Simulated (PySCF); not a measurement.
**silole (C₄H₆Si): core binding energies at several levels of theory**

How much do the core binding energies of silole (C₄H₆Si) (`C1=C[SiH2]C=C1`) depend on the level of theory, and what does each level cost?

Programs: PySCF 2.14.0, with density-fitted response routines of our own. Each step states its level of theory. These are calculated values for one molecule in the gas phase, unless marked as measured. Atoms count from 0, in the outputs and in this text.

## Step 1: The molecule as given

11 atoms, charge 0, multiplicity 1; geometry from: GFN2-xTB. The atoms were then displaced at random by about 0.01 Å, so the start is not that level's minimum.

Bonds of the start (Å): C0–C1 1.32, C1–Si2 1.87, Si2–C3 1.84, C3–C4 1.37, C4–C0 1.44, C0–H5 1.12, C1–H6 1.08, Si2–H7 1.48, Si2–H8 1.46, C3–H9 1.09, C4–H10 1.08.

## Step 2: Optimising the geometry at PBE0-D3(BJ)/def2-SVP

The job: settings as JSON, then the geometry in Å.

```
{"job": {"xc": "PBE0", "basis": "def2-SVP", "d3": "d3bj", "grid": 1, "shake": 0.01, "kind": "geom"}, "charge": 0, "multiplicity": 1}
C     -1.006110     0.760640    -0.363570
C      0.208300     1.272910    -0.268630
Si     1.371140    -0.100580     0.255450
C     -0.040550    -1.284640     0.284870
C     -1.188070    -0.635760    -0.071880
H     -1.895140     1.373940    -0.657990
H      0.451880     2.308260    -0.470360
H      2.000770     0.126700     1.578730
H      2.392570    -0.425230    -0.729480
H     -0.081850    -2.338090     0.544520
H     -2.174820    -1.083970    -0.117330
```

The run is started by

```bash
> OMP_NUM_THREADS=1 python probes_run.py task.json out
```

One launch serves the whole session: the jobs run in the order shown.

What it wrote:

```text
step   0  E = -444.97041770  max force = 0.043600
step   1  E = -444.97272589  max force = 0.014707
step   2  E = -444.97426601  max force = 0.011835
step   3  E = -444.97402979  max force = 0.016162
step   4  E = -444.97539176  max force = 0.003970
step   5  E = -444.97554010  max force = 0.002443
step   6  E = -444.97565151  max force = 0.001107
step   7  E = -444.97570673  max force = 0.000624
step   8  E = -444.97573115  max force = 0.000297
step   9  E = -444.97573268  max force = 0.000074
optimisation converged
```

Run time: 33 s. Hardware: 1 thread of Arm Neoverse V1, shared host; peak memory 0.43 GiB.

Along the way: (the energy doesn't fall at every step)

| step | energy from step 0 (eV) | largest force component (eV/Å) |
| --- | --- | --- |
| 0 | 0.0000 | 2.2420 |
| 1 | -0.0628 | 0.7563 |
| 2 | -0.1047 | 0.6086 |
| 3 | -0.0983 | 0.8311 |
| 4 | -0.1354 | 0.2041 |
| 5 | -0.1394 | 0.1256 |
| 6 | -0.1424 | 0.0569 |
| 7 | -0.1439 | 0.0321 |
| 8 | -0.1446 | 0.0153 |
| 9 | -0.1446 | 0.0038 |

Close pairs (by a distance rule), those that changed most:

| bond | before (Å) | after (Å) | change (Å) |
| --- | --- | --- | --- |
| C0–C4 | 1.438 | 1.481 | +0.043 |
| Si2–H8 | 1.456 | 1.496 | +0.040 |
| Si2–C3 | 1.843 | 1.874 | +0.031 |
| C0–C1 | 1.321 | 1.350 | +0.028 |
| C0–H5 | 1.119 | 1.096 | -0.023 |
| C3–C4 | 1.366 | 1.350 | -0.016 |
| Si2–H7 | 1.483 | 1.496 | +0.013 |
| C4–H10 | 1.085 | 1.096 | +0.011 |

The end geometry stands in the next job.

| at the end point | value |
| --- | --- |
| point group (found at 0.08 Å tolerance) | C2v |
| rotational constants (GHz, main isotopes) | 6.692, 4.921, 2.933 |
| dipole moment (D) | 0.58 |

## Step 3: Core holes by ΔSCF: SCAN, X2C

The job: settings as JSON, then the geometry in Å.

```
{"job": {"kind": "xps"}, "charge": 0, "multiplicity": 1}
C     -0.911252     0.683386    -0.718759
C      0.242260     1.289086    -0.365518
Si     1.232175     0.029436     0.607137
C     -0.097354    -1.279544     0.430313
C     -1.097078    -0.719706    -0.283434
H     -1.697592     1.176511    -1.301639
H      0.470716     2.320781    -0.639568
H      1.502329     0.430812     2.022456
H      2.534926    -0.339027    -0.028712
H     -0.142618    -2.307239     0.795691
H     -2.019366    -1.249419    -0.548140
```

With the program's defaults for keys left out, this is: delta-SCF UKS SCAN, pcX-2 on the ionised atom, pcseg-1 elsewhere, spin-free X2C.

What it wrote:

```text
ground state, core basis on atom 0 (C), 135 functions
  cycle   1  E = -445.92301744  |g| = 4.64e-01
  cycle   2  E = -445.86738919  |g| = 6.25e-01
  cycle   3  E = -445.98241857  |g| = 5.77e-02
  cycle   4  E = -445.98281753  |g| = 4.68e-02
  cycle   5  E = -445.98337648  |g| = 1.49e-02
  cycle   6  E = -445.98344181  |g| = 2.18e-03
  cycle   7  E = -445.98344290  |g| = 1.59e-03
  cycle   8  E = -445.98344461  |g| = 6.67e-04
  cycle   9  E = -445.98344362  |g| = 1.49e-04
  E(ground) = -446.02254258 Eh
hole in C 1s of atom 0
  cycle   1  E = -434.71972175  |g| = 1.51e+00
  cycle   2  E = -433.27697019  |g| = 2.16e+00
  cycle   3  E = -435.11684142  |g| = 5.37e-01
  cycle   4  E = -435.14776565  |g| = 4.90e-01
  cycle   5  E = -435.29215630  |g| = 1.45e-01
  cycle   6  E = -435.30136618  |g| = 6.97e-02
  cycle   7  E = -435.30431389  |g| = 1.91e-02
  cycle   8  E = -435.30474440  |g| = 1.11e-02
  cycle   9  E = -435.30499522  |g| = 9.27e-03
  cycle  10  E = -435.30532215  |g| = 8.53e-03
  cycle  11  E = -435.30571302  |g| = 6.19e-03
  cycle  12  E = -435.30592842  |g| = 3.36e-03
  cycle  13  E = -435.30594597  |g| = 1.97e-03
  cycle  14  E = -435.30595345  |g| = 1.01e-03
  cycle  15  E = -435.30595648  |g| = 3.61e-04
  E(ion) = -435.34322588 Eh   <S^2> = 0.9328   hole on atom = 1.000   binding energy = 290.599 eV
ground state, core basis on atom 1 (C), 135 functions
  cycle   1  E = -445.98349296  |g| = 6.06e-02
  cycle   2  E = -445.98282190  |g| = 5.61e-02
  cycle   3  E = -445.98308215  |g| = 4.52e-02
  cycle   4  E = -445.98365682  |g| = 7.11e-03
  cycle   5  E = -445.98367254  |g| = 1.26e-03
  cycle   6  E = -445.98367249  |g| = 6.61e-04
  cycle   7  E = -445.98367215  |g| = 2.07e-04
  E(ground) = -446.02263410 Eh
hole in C 1s of atom 1
  cycle   1  E = -434.74367389  |g| = 1.51e+00
  cycle   2  E = -433.52497161  |g| = 2.07e+00
  cycle   3  E = -435.16069761  |g| = 5.55e-01
  cycle   4  E = -435.19846374  |g| = 4.56e-01
  cycle   5  E = -435.33033839  |g| = 1.36e-01
  cycle   6  E = -435.33876325  |g| = 6.03e-02
  cycle   7  E = -435.34089474  |g| = 1.26e-02
  cycle   8  E = -435.34106179  |g| = 5.92e-03
  cycle   9  E = -435.34114115  |g| = 4.65e-03
  cycle  10  E = -435.34120775  |g| = 4.59e-03
  cycle  11  E = -435.34128091  |g| = 3.29e-03
  cycle  12  E = -435.34135994  |g| = 2.32e-03
  cycle  13  E = -435.34137923  |g| = 1.22e-03
  cycle  14  E = -435.34138551  |g| = 5.30e-04
  cycle  15  E = -435.34138667  |g| = 2.43e-04
  E(ion) = -435.37882156 Eh   <S^2> = 0.8372   hole on atom = 1.000   binding energy = 289.633 eV
ground state, core basis on atom 2 (Si), 146 functions
  cycle   1  E = -446.07717811  |g| = 2.87e-01
  cycle   2  E = -446.07690728  |g| = 5.04e-02
  cycle   3  E = -446.07517352  |g| = 8.90e-02
  cycle   4  E = -446.07733637  |g| = 1.67e-02
  cycle   5  E = -446.07740362  |g| = 2.51e-03
  cycle   6  E = -446.07740438  |g| = 9.01e-04
  cycle   7  E = -446.07740489  |g| = 1.95e-04
  E(ground) = -446.07448041 Eh
hole in Si 1s of atom 2
  cycle   1  E = -377.15658996  |g| = 4.35e+00
  cycle   2  E = -377.15741627  |g| = 2.18e+00
  cycle   3  E = -377.56591446  |g| = 1.01e+00
  cycle   4  E = -377.99964864  |g| = 5.92e-01
  cycle   5  E = -378.19621352  |g| = 1.98e-01
  cycle   6  E = -378.21686081  |g| = 4.10e-02
  cycle   7  E = -378.21758069  |g| = 2.20e-02
  cycle   8  E = -378.21785555  |g| = 5.61e-03
  cycle   9  E = -378.21786822  |g| = 3.23e-03
  cycle  10  E = -378.21787315  |g| = 1.01e-03
  cycle  11  E = -378.21787457  |g| = 2.60e-04
  E(ion) = -378.22257719 Eh   <S^2> = 0.7524   hole on atom = 1.000   binding energy = 1846.344 eV
hole in Si 2p of atom 2
  cycle   1  E = -441.81578727  |g| = 1.24e+00
  cycle   2  E = -441.57499131  |g| = 1.18e+00
  cycle   3  E = -441.99302043  |g| = 4.85e-01
  cycle   4  E = -442.11529807  |g| = 2.21e-01
  cycle   5  E = -442.14041541  |g| = 5.99e-02
  cycle   6  E = -442.14227761  |g| = 2.00e-02
  cycle   7  E = -442.14249205  |g| = 5.13e-03
  cycle   8  E = -442.14250481  |g| = 2.45e-03
  cycle   9  E = -442.14250615  |g| = 1.16e-03
  cycle  10  E = -442.14250722  |g| = 1.63e-04
  E(ion) = -442.15096251 Eh   <S^2> = 0.7520   hole on atom = 1.003   binding energy = 106.764 eV
  2p3/2 = 106.564 eV   2p1/2 = 107.187 eV
```

Run time: 21 s. Hardware: 1 thread of Arm Neoverse V1, shared host; peak memory 0.51 GiB.

The holes in one table. −ε is the ground-state orbital energy:

| hole | stands for | environment | ΔSCF (eV; 2p as the shell's mean) | −ε (eV) | ⟨S²⟩ |
| --- | --- | --- | --- | --- | --- |
| C1s on C0 | C0, C4 | alkene CH | 290.60 (doubtful) | 274.1 | 0.933 |
| C1s on C1 | C1, C3 | alkene CH | 289.63 | 273.5 | 0.837 |
| Si1s on Si2 | Si2 | silicon bonded to 2 C, 2 H, in a 5-membered ring | 1846.34 | 1793.2 | 0.752 |
| Si2p on Si2 | Si2 | silicon bonded to 2 C, 2 H, in a 5-membered ring | 106.77 | 96.1 | 0.752 |

Each hole run stands for the others of its class of like atoms.

Doubtful: the ion did not converge, its hole moved, or its ⟨S²⟩ is well above 0.75.

With the spin-orbit splitting: Si2 2p3/2 106.56, 2p1/2 107.19 eV. The table gives each 2p level as the mean over the whole 2p shell (two parts 2p3/2, one part 2p1/2), which differs a little from the single hole in the log.

## Step 4: Core holes by ΔSCF: B3LYP, X2C

Settings changed since step 3:

```diff
@@ -1,2 +1,2 @@
-{"job": {"kind": "xps"}, "charge": 0, "multiplicity": 1}
+{"job": {"kind": "xps", "xc": "B3LYP"}, "charge": 0, "multiplicity": 1}
 C     -0.911252     0.683386    -0.718759
```

Method: delta-SCF UKS B3LYP, pcX-2 on the ionised atom, pcseg-1 elsewhere, spin-free X2C.

What it wrote:

```text
ground state, core basis on atom 0 (C), 135 functions
  cycle   1  E = -446.05866183  |g| = 3.80e-01
  cycle   2  E = -446.03784283  |g| = 4.64e-01
  cycle   3  E = -446.09810538  |g| = 4.12e-02
  cycle   4  E = -446.09821481  |g| = 3.66e-02
  cycle   5  E = -446.09856644  |g| = 6.79e-03
  cycle   6  E = -446.09857899  |g| = 7.88e-04
  cycle   7  E = -446.09857952  |g| = 1.91e-04
  E(ground) = -446.09848385 Eh
hole in C 1s of atom 0
  cycle   1  E = -434.84007687  |g| = 1.52e+00
  cycle   2  E = -433.83281285  |g| = 2.01e+00
  cycle   3  E = -435.32170773  |g| = 4.09e-01
  cycle   4  E = -435.35785535  |g| = 3.18e-01
  cycle   5  E = -435.41164295  |g| = 6.88e-02
  cycle   6  E = -435.41385801  |g| = 1.46e-02
  cycle   7  E = -435.41398574  |g| = 8.36e-03
  cycle   8  E = -435.41405992  |g| = 2.78e-03
  cycle   9  E = -435.41409709  |g| = 1.90e-03
  cycle  10  E = -435.41411864  |g| = 1.09e-03
  cycle  11  E = -435.41412098  |g| = 4.42e-04
  E(ion) = -435.41402600 Eh   <S^2> = 0.7844   hole on atom = 1.000   binding energy = 290.739 eV
ground state, core basis on atom 1 (C), 135 functions
  cycle   1  E = -446.09849161  |g| = 4.44e-02
  cycle   2  E = -446.09821483  |g| = 3.75e-02
  cycle   3  E = -446.09839742  |g| = 2.66e-02
  cycle   4  E = -446.09858804  |g| = 1.18e-03
  cycle   5  E = -446.09858837  |g| = 2.69e-04
  E(ground) = -446.09851447 Eh
hole in C 1s of atom 1
  cycle   1  E = -434.86316378  |g| = 1.52e+00
  cycle   2  E = -433.89186284  |g| = 1.99e+00
  cycle   3  E = -435.34968391  |g| = 4.29e-01
  cycle   4  E = -435.38597374  |g| = 3.25e-01
  cycle   5  E = -435.44760855  |g| = 8.58e-02
  cycle   6  E = -435.45084221  |g| = 2.91e-02
  cycle   7  E = -435.45133922  |g| = 5.35e-03
  cycle   8  E = -435.45137195  |g| = 1.77e-03
  cycle   9  E = -435.45138449  |g| = 1.55e-03
  cycle  10  E = -435.45138661  |g| = 5.23e-04
  cycle  11  E = -435.45138809  |g| = 2.31e-04
  E(ion) = -435.45126508 Eh   <S^2> = 0.7741   hole on atom = 1.000   binding energy = 289.726 eV
ground state, core basis on atom 2 (Si), 146 functions
  cycle   1  E = -446.16497821  |g| = 1.64e-01
  cycle   2  E = -446.16502592  |g| = 3.85e-02
  cycle   3  E = -446.16494395  |g| = 3.30e-02
  cycle   4  E = -446.16515075  |g| = 1.50e-02
  cycle   5  E = -446.16521092  |g| = 1.02e-03
  cycle   6  E = -446.16521022  |g| = 1.73e-04
  E(ground) = -446.16511423 Eh
hole in Si 1s of atom 2
  cycle   1  E = -377.28324252  |g| = 4.39e+00
  cycle   2  E = -377.52490480  |g| = 2.05e+00
  cycle   3  E = -378.03389799  |g| = 7.48e-01
  cycle   4  E = -378.24606812  |g| = 4.42e-01
  cycle   5  E = -378.35261468  |g| = 1.36e-01
  cycle   6  E = -378.36179946  |g| = 1.95e-02
  cycle   7  E = -378.36196890  |g| = 9.85e-03
  cycle   8  E = -378.36202415  |g| = 6.29e-04
  cycle   9  E = -378.36202433  |g| = 1.46e-04
  E(ion) = -378.36195398 Eh   <S^2> = 0.7518   hole on atom = 1.000   binding energy = 1845.018 eV
hole in Si 2p of atom 2
  cycle   1  E = -441.91160071  |g| = 1.23e+00
  cycle   2  E = -441.83474191  |g| = 1.06e+00
  cycle   3  E = -442.17705857  |g| = 3.25e-01
  cycle   4  E = -442.22808041  |g| = 1.56e-01
  cycle   5  E = -442.24046435  |g| = 3.97e-02
  cycle   6  E = -442.24125221  |g| = 1.00e-02
  cycle   7  E = -442.24130911  |g| = 1.01e-03
  cycle   8  E = -442.24130946  |g| = 2.99e-04
  E(ion) = -442.24127333 Eh   <S^2> = 0.7525   hole on atom = 1.002   binding energy = 106.773 eV
  2p3/2 = 106.562 eV   2p1/2 = 107.181 eV
```

Wall time 20 s (1 thread of Arm Neoverse V1, shared host); peak memory 0.52 GiB.

Binding energies by hole, beside the orbital energy of the ground state; the difference holds orbital relaxation and, for a density functional, its self-interaction error:

| hole | stands for | environment | ΔSCF (eV; 2p as the shell's mean) | −ε (eV) | ⟨S²⟩ |
| --- | --- | --- | --- | --- | --- |
| C1s on C0 | C0, C4 | alkene CH | 290.74 | 277.4 | 0.784 |
| C1s on C1 | C1, C3 | alkene CH | 289.73 | 276.8 | 0.774 |
| Si1s on Si2 | Si2 | silicon bonded to 2 C, 2 H, in a 5-membered ring | 1845.02 | 1802.7 | 0.752 |
| Si2p on Si2 | Si2 | silicon bonded to 2 C, 2 H, in a 5-membered ring | 106.77 | 98.6 | 0.752 |

Each hole run stands for the others of its class of like atoms.

With the spin-orbit splitting: Si2 2p3/2 106.56, 2p1/2 107.18 eV. The table gives each 2p level as the mean over the whole 2p shell (two parts 2p3/2, one part 2p1/2), which differs a little from the single hole in the log.

## Step 5: X-ray photoelectron lines: PBE0, X2C

Settings changed since step 4:

```diff
@@ -1,2 +1,2 @@
-{"job": {"kind": "xps", "xc": "B3LYP"}, "charge": 0, "multiplicity": 1}
+{"job": {"kind": "xps", "xc": "PBE0"}, "charge": 0, "multiplicity": 1}
 C     -0.911252     0.683386    -0.718759
```

Level: delta-SCF UKS PBE0, pcX-2 on the ionised atom, pcseg-1 elsewhere, spin-free X2C.

What it wrote:

```text
ground state, core basis on atom 0 (C), 135 functions
  cycle   1  E = -445.72523201  |g| = 3.30e-01
  cycle   2  E = -445.71711911  |g| = 3.71e-01
  cycle   3  E = -445.75516065  |g| = 3.57e-02
  cycle   4  E = -445.75521379  |g| = 3.31e-02
  cycle   5  E = -445.75550657  |g| = 4.33e-03
  cycle   6  E = -445.75551193  |g| = 5.47e-04
  cycle   7  E = -445.75551149  |g| = 1.52e-04
  E(ground) = -445.75543938 Eh
hole in C 1s of atom 0
  cycle   1  E = -434.51580003  |g| = 1.52e+00
  cycle   2  E = -433.70531664  |g| = 1.88e+00
  cycle   3  E = -435.00563352  |g| = 3.95e-01
  cycle   4  E = -435.04943762  |g| = 2.71e-01
  cycle   5  E = -435.08758509  |g| = 5.78e-02
  cycle   6  E = -435.08921678  |g| = 1.17e-02
  cycle   7  E = -435.08933688  |g| = 7.96e-03
  cycle   8  E = -435.08944569  |g| = 3.80e-03
  cycle   9  E = -435.08954843  |g| = 2.41e-03
  cycle  10  E = -435.08958619  |g| = 1.16e-03
  cycle  11  E = -435.08959182  |g| = 4.80e-04
  E(ion) = -435.08952722 Eh   <S^2> = 0.8071   hole on atom = 1.000   binding energy = 290.234 eV
ground state, core basis on atom 1 (C), 135 functions
  cycle   1  E = -445.75518211  |g| = 6.08e-02
  cycle   2  E = -445.75490798  |g| = 3.86e-02
  cycle   3  E = -445.75496537  |g| = 3.56e-02
  cycle   4  E = -445.75530179  |g| = 1.36e-03
  cycle   5  E = -445.75530239  |g| = 3.48e-04
  E(ground) = -445.75523129 Eh
hole in C 1s of atom 1
  cycle   1  E = -434.53704392  |g| = 1.52e+00
  cycle   2  E = -433.74749205  |g| = 1.86e+00
  cycle   3  E = -435.03543710  |g| = 4.04e-01
  cycle   4  E = -435.08085636  |g| = 2.69e-01
  cycle   5  E = -435.12243660  |g| = 7.44e-02
  cycle   6  E = -435.12492501  |g| = 2.36e-02
  cycle   7  E = -435.12527400  |g| = 5.08e-03
  cycle   8  E = -435.12532270  |g| = 2.36e-03
  cycle   9  E = -435.12535342  |g| = 1.52e-03
  cycle  10  E = -435.12535901  |g| = 6.91e-04
  cycle  11  E = -435.12536186  |g| = 3.73e-04
  E(ion) = -435.12526076 Eh   <S^2> = 0.7855   hole on atom = 1.000   binding energy = 289.256 eV
ground state, core basis on atom 2 (Si), 146 functions
  cycle   1  E = -445.82053013  |g| = 2.08e-01
  cycle   2  E = -445.82051336  |g| = 3.35e-02
  cycle   3  E = -445.82029351  |g| = 4.00e-02
  cycle   4  E = -445.82069617  |g| = 1.00e-02
  cycle   5  E = -445.82072137  |g| = 9.89e-04
  cycle   6  E = -445.82072163  |g| = 1.59e-04
  E(ground) = -445.82065045 Eh
hole in Si 1s of atom 2
  cycle   1  E = -376.97015873  |g| = 4.39e+00
  cycle   2  E = -377.34246195  |g| = 1.91e+00
  cycle   3  E = -377.79940980  |g| = 6.56e-01
  cycle   4  E = -377.96595058  |g| = 3.76e-01
  cycle   5  E = -378.04268457  |g| = 1.07e-01
  cycle   6  E = -378.04845344  |g| = 1.39e-02
  cycle   7  E = -378.04854130  |g| = 6.93e-03
  cycle   8  E = -378.04856795  |g| = 5.12e-04
  cycle   9  E = -378.04856877  |g| = 1.62e-04
  E(ion) = -378.04852741 Eh   <S^2> = 0.7519   hole on atom = 1.000   binding energy = 1844.173 eV
hole in Si 2p of atom 2
  cycle   1  E = -441.58031081  |g| = 1.23e+00
  cycle   2  E = -441.56659729  |g| = 9.74e-01
  cycle   3  E = -441.85756395  |g| = 2.92e-01
  cycle   4  E = -441.89938167  |g| = 1.34e-01
  cycle   5  E = -441.90843457  |g| = 3.29e-02
  cycle   6  E = -441.90898111  |g| = 7.51e-03
  cycle   7  E = -441.90901431  |g| = 1.02e-03
  cycle   8  E = -441.90901410  |g| = 3.37e-04
  E(ion) = -441.90899915 Eh   <S^2> = 0.7531   hole on atom = 1.002   binding energy = 106.441 eV
  2p3/2 = 106.231 eV   2p1/2 = 106.846 eV
```

Run time: 19 s. Hardware: 1 thread of Arm Neoverse V1, shared host; peak memory 0.52 GiB.

The holes in one table. −ε is the ground-state orbital energy:

| hole | stands for | environment | ΔSCF (eV; 2p as the shell's mean) | −ε (eV) | ⟨S²⟩ |
| --- | --- | --- | --- | --- | --- |
| C1s on C0 | C0, C4 | alkene CH | 290.23 | 278.9 | 0.807 |
| C1s on C1 | C1, C3 | alkene CH | 289.26 | 278.3 | 0.786 |
| Si1s on Si2 | Si2 | silicon bonded to 2 C, 2 H, in a 5-membered ring | 1844.17 | 1806.5 | 0.752 |
| Si2p on Si2 | Si2 | silicon bonded to 2 C, 2 H, in a 5-membered ring | 106.44 | 99.4 | 0.753 |

Each hole run stands for the others of its class of like atoms.

With the spin-orbit splitting: Si2 2p3/2 106.23, 2p1/2 106.85 eV. The table gives each 2p level as the mean over the whole 2p shell (two parts 2p3/2, one part 2p1/2), which differs a little from the single hole in the log.

(Part 1 of 3 ends here.)
